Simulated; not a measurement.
This script drives the program through its Python package.

Script `run_opt.py`:
```python
# -*- coding: utf-8 -*-
"""Minimum-energy structure of C2H9SbSi."""

import dft as az
import numpy as np
import pandas as pd

geometry_ang = [
    ("C", (-1.1507, 0.336, 1.5615)),
    ("Si", (-0.4863, -0.906, 0.3977)),
    ("C", (1.0599, -0.2598, -0.3869)),
    ("Sb", (0.7241, 1.4439, -1.6471)),
    ("H", (-0.4522, 0.6247, 2.3146)),
    ("H", (-1.4547, 1.3105, 0.9738)),
    ("H", (-2.0888, -0.0204, 2.0308)),
    ("H", (-1.4171, -1.2007, -0.6644)),
    ("H", (-0.1784, -2.1044, 1.2068)),
    ("H", (1.7999, 0.0483, 0.4494)),
    ("H", (1.5449, -1.0638, -0.9621)),
    ("H", (2.2533, 1.3409, -2.3877)),
    ("H", (-0.1335, 0.4161, -2.8716)),
]
mol = az.Crystal.molecule()
for symbol, xyz in geometry_ang:
    mol = mol.atom(symbol, xyz)

model = mol.calculation()
model = model.basis(gaussian="def2-SVP").functional("pbe", dispersion="d4")
model = model.accuracy("medium").scf(lower_state_search="light")
symbols = [site.symbol for site in mol.cartesian_sites]
start = np.array([site.position_ang for site in mol.cartesian_sites], dtype=float)
def progress(event):
    if event["event"] == "relax_step":
        row = event["data"]
        print(f"step {row['step']:3d}  E = {row['lagrangian_ev']:.6f} eV  max force {row['allowed_force_max_ev_ang']:.4f} eV/A")


summary = model.relax(force_tolerance=0.02).session().plan().execute(on_event=progress).report
end = np.array(summary["positions_ang"])

print("reference energy %16.6f eV" % summary["reference_energy_ev"])
print("total energy     %16.6f eV" % summary["free_energy_ev"])
print("occupied (up, down):", summary["n_occupied"], " virtual:", summary["n_virtual"], " frozen:", summary["n_frozen"])

print("final positions (A) and the move of each atom")
for symbol, xyz, old in zip(symbols, end, start):
    print(f"{symbol:2s} {xyz[0]:10.5f} {xyz[1]:10.5f} {xyz[2]:10.5f}   {np.linalg.norm(xyz - old):7.4f}")

charges = summary["charge_distribution"]
table = pd.DataFrame({"atom": symbols, "mulliken": charges["mulliken_charges_e"], "lowdin": charges["lowdin_charges_e"]})
print(table.round(3).to_string())
print("dipole (e A):", np.round(charges["dipole_moment_e_ang"], 4) + 0.0)
```

It is started by `python run_opt.py`. How long does it take on 1 thread of Arm Neoverse V2, on a shared host, and how much memory does it need?

It took about 84 s, with a peak of 0.27 GiB, for 1 run of the engine.

Running `python run_opt.py` prints:
```text
step   1  E = -16623.969450 eV  max force 2.1730 eV/A
step   2  E = -16624.252017 eV  max force 0.8379 eV/A
step   3  E = -16624.299399 eV  max force 0.2156 eV/A
step   4  E = -16624.318706 eV  max force 0.1111 eV/A
step   5  E = -16624.322676 eV  max force 0.0239 eV/A
step   6  E = -16624.323623 eV  max force 0.0115 eV/A
step   7  E = -16624.323887 eV  max force 0.0800 eV/A
step   8  E = -16624.324081 eV  max force 0.0578 eV/A
step   9  E = -16624.325003 eV  max force 0.0157 eV/A
step  10  E = -16624.325216 eV  max force 0.0179 eV/A
step  11  E = -16624.325306 eV  max force 0.0857 eV/A
step  12  E = -16624.325607 eV  max force 0.0369 eV/A
step  13  E = -16624.325835 eV  max force 0.0338 eV/A
step  14  E = -16624.326304 eV  max force 0.0258 eV/A
step  15  E = -16624.324289 eV  max force 0.1885 eV/A
step  16  E = -16624.326693 eV  max force 0.0391 eV/A
step  17  E = -16624.326788 eV  max force 0.0490 eV/A
step  18  E = -16624.326967 eV  max force 0.0387 eV/A
step  19  E = -16624.326795 eV  max force 0.0835 eV/A
step  20  E = -16624.327153 eV  max force 0.0138 eV/A
reference energy    -16624.009055 eV
total energy        -16624.327195 eV
occupied (up, down): [29, 29]  virtual: [88, 88]  frozen: 0
final positions (A) and the move of each atom
C    -1.25607    0.39921    1.45644    0.1617
Si   -0.41310   -0.95510    0.43705    0.0965
C     1.19045   -0.32804   -0.34412    0.1534
Sb    0.93329    1.55337   -1.48531    0.2862
H    -0.58109    0.77184    2.25436    0.2047
H    -1.54238    1.26396    0.82169    0.1816
H    -2.17760    0.01747    1.94058    0.1321
H    -1.34144   -1.42182   -0.65584    0.2339
H    -0.11865   -2.13863    1.32864    0.1400
H     1.94331   -0.11268    0.44322    0.2157
H     1.61852   -1.09080   -1.02432    0.1001
H     2.10489    1.11570   -2.69153    0.4063
H    -0.33974    0.89083   -2.46607    0.6575
   atom  mulliken  lowdin
0     C    -0.293  -0.130
1    Si     0.353   0.299
2     C    -0.425  -0.267
3    Sb     0.226   0.292
4     H     0.065   0.021
5     H     0.068   0.018
6     H     0.068   0.022
7     H    -0.059  -0.075
8     H    -0.067  -0.078
9     H     0.084   0.021
10    H     0.095   0.023
11    H    -0.060  -0.076
12    H    -0.055  -0.069
dipole (e A): [0.069  0.0798 0.1182]
```

What to keep in mind:
- The settings weren't tested for convergence.
- The end point is the stationary point reached from this start; no frequency run checks that it is a minimum, and the basis set is modest.
- def2 sets replace the cores of elements past krypton by effective core potentials.
- The Löwdin charges here are taken after orthogonalising the functions within each atom; they differ from plain Löwdin charges, and their signs can be unphysical.
- Total less reference energy is the dispersion correction.

(A comment or docstring line of the script was reworded after the run, the code is as it ran; lines on the test bed's own set-up are left out of the output.)
